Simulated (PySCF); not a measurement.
# C6H10B radical: open-shell or spin-flip excitations

What do calculations give for the open-shell or spin-flip excitations of C6H10B radical (`[BH][C@@H]1C[C@@H]1C1CC1`)?

Programs: PySCF 2.14.0, with routines of our own; each step states its level. All values are computed. Atoms count from 0.

## (1) The system as given

17 atoms, charge 0, multiplicity 2; geometry from: GFN2-xTB.

## (2) Open-shell or spin-flip excitations: unrestricted TDA M06-2X/def2-SVPD

The job: settings as JSON, then the geometry in Å.

```
{"job": {"kind": "uabs", "xc": "M06-2X", "basis": "def2-SVPD", "nstates": 10, "tda": true}, "charge": 0, "multiplicity": 2}
B      2.377896     0.954125    -0.116482
C      1.825756    -0.414144     0.253490
C      1.108706    -1.265167    -0.796548
C      0.316232    -0.702112     0.321819
C     -0.683935     0.376826     0.082791
C     -1.279763     1.102131     1.255131
C     -2.118398     0.148370     0.461204
H      1.960643     1.698424    -0.910180
H      2.373062    -1.024200     0.970350
H      1.325141    -2.323416    -0.815408
H      0.975563    -0.830230    -1.776170
H      0.022745    -1.383914     1.113418
H     -0.499045     0.959919    -0.810268
H     -0.967348     0.802152     2.244105
H     -1.473519     2.159764     1.163878
H     -2.889536     0.549583    -0.178423
H     -2.381200    -0.796082     0.913943
```

Level: unrestricted TDA M06-2X/def2-SVPD, vertical, gas phase, core orbitals frozen in the response.

Launch:

```
OMP_NUM_THREADS=1 python excited_run.py task.json out
```

This one command runs all jobs of the session in turn.

The log of the run:

```text
coarse grid: 60984 points
cycle   1  E = -259.0227496618  dE =  1.370e+00  |g| = 1.988e-01  |ddm| = 4.984e+00
cycle   2  E = -259.0488944665  dE = -2.614e-02  |g| = 1.090e-01  |ddm| = 1.066e+00
cycle   3  E = -259.0551797127  dE = -6.285e-03  |g| = 4.309e-02  |ddm| = 2.822e-01
cycle   4  E = -259.0563453256  dE = -1.166e-03  |g| = 6.734e-03  |ddm| = 1.504e-01
cycle   5  E = -259.0563828610  dE = -3.754e-05  |g| = 3.273e-03  |ddm| = 4.300e-02
cycle   6  E = -259.0563912709  dE = -8.410e-06  |g| = 1.442e-03  |ddm| = 1.497e-02
final grid: 132176 points
cycle   7  E = -259.0558308952  dE = -9.320e-06  |g| = 1.814e-03  |ddm| = 4.836e-02
cycle   8  E = -259.0558315050  dE = -6.098e-07  |g| = 1.788e-03  |ddm| = 8.728e-03
cycle   9  E = -259.0558331490  dE = -1.644e-06  |g| = 2.403e-04  |ddm| = 3.913e-03
cycle  10  E = -259.0558332440  dE = -9.501e-08  |g| = 1.165e-04  |ddm| = 1.529e-03
cycle  11  E = -259.0558332561  dE = -1.209e-08  |g| = 3.782e-05  |ddm| = 4.163e-04
cycle  12  E = -259.0558332594  dE = -3.244e-09  |g| = 1.648e-05  |ddm| = 2.145e-04
cycle  13  E = -259.0558332607  dE = -1.312e-09  |g| = 1.085e-05  |ddm| = 1.252e-04
cycle  14  E = -259.0558332613  dE = -6.132e-10  |g| = 6.142e-06  |ddm| = 8.668e-05
converged SCF energy = -259.0558332613

Static polarisability (au): isotropic 84.002, principal 71.246 83.560 97.200

<S^2> of the reference = 0.7533 (exact 0.7500)

Excitations
state   eV       nm        f      <S^2>   main configurations
  1   1.2821    967.0   0.00284   0.760   Ha->La 0.96
  2   5.0702    244.5   0.00131   1.024   Hb->Lb 0.79, H-1a->La 0.09
  3   5.1467    240.9   0.06126   0.880   Ha->L+1a 0.55, Ha->L+4a 0.15, Ha->L+3a 0.09
  4   5.1863    239.1   0.00372   2.345   H-1a->La 0.55, Hb->L+1b 0.17
  5   5.4717    226.6   0.00525   0.808   Ha->L+2a 0.83
  6   5.7212    216.7   0.00132   1.162   H-3b->Lb 0.30, H-1b->Lb 0.19, H-2b->Lb 0.14
  7   5.8088    213.4   0.00458   1.471   Hb->L+1b 0.19, H-2a->La 0.13, H-3b->Lb 0.12, H-3a->La 0.09
  8   5.8525    211.8   0.02214   1.735   Hb->L+1b 0.28, H-4a->La 0.13, Ha->L+4a 0.09
  9   5.9493    208.4   0.01549   0.849   Ha->L+4a 0.30, Ha->L+3a 0.30, Hb->L+1b 0.16
 10   6.0792    203.9   0.01061   0.909   H-1b->Lb 0.30, Ha->L+3a 0.21, H-3b->Lb 0.18, Ha->L+1a 0.11
```

It took 2.3 min on 1 thread of Arm Neoverse V1, shared host; peak memory 0.93 GiB.

From this job:

```
quantity  value
    ⟨S²⟩  0.753
```

Löwdin spin populations:

B0 0.74; C1 0.11; C2 0.01; C3 0.01; C4 0.00; C5 0.00; C6 0.00; H7 0.10; H8 0.02; H9 0.00; H10 0.00; H11 0.00; H12 0.00; H13 0.00; H14 0.00; H15 0.00; H16 0.00

With diffuse functions Löwdin's scheme smears the spin, so small populations can have the wrong sign.

## (3) Outcome

| quantity | value |
| --- | --- |
| lowest and brightest state of nearly pure spin, of 10 (step 2, unrestricted TDA M06-2X/def2-SVPD) | 1.28 eV; 5.15 eV, f = 0.061 |

**Reading.** States whose ⟨S²⟩ lies well above the reference's are mixtures of spin states, an artefact of the unrestricted response, and are left out of the summary.
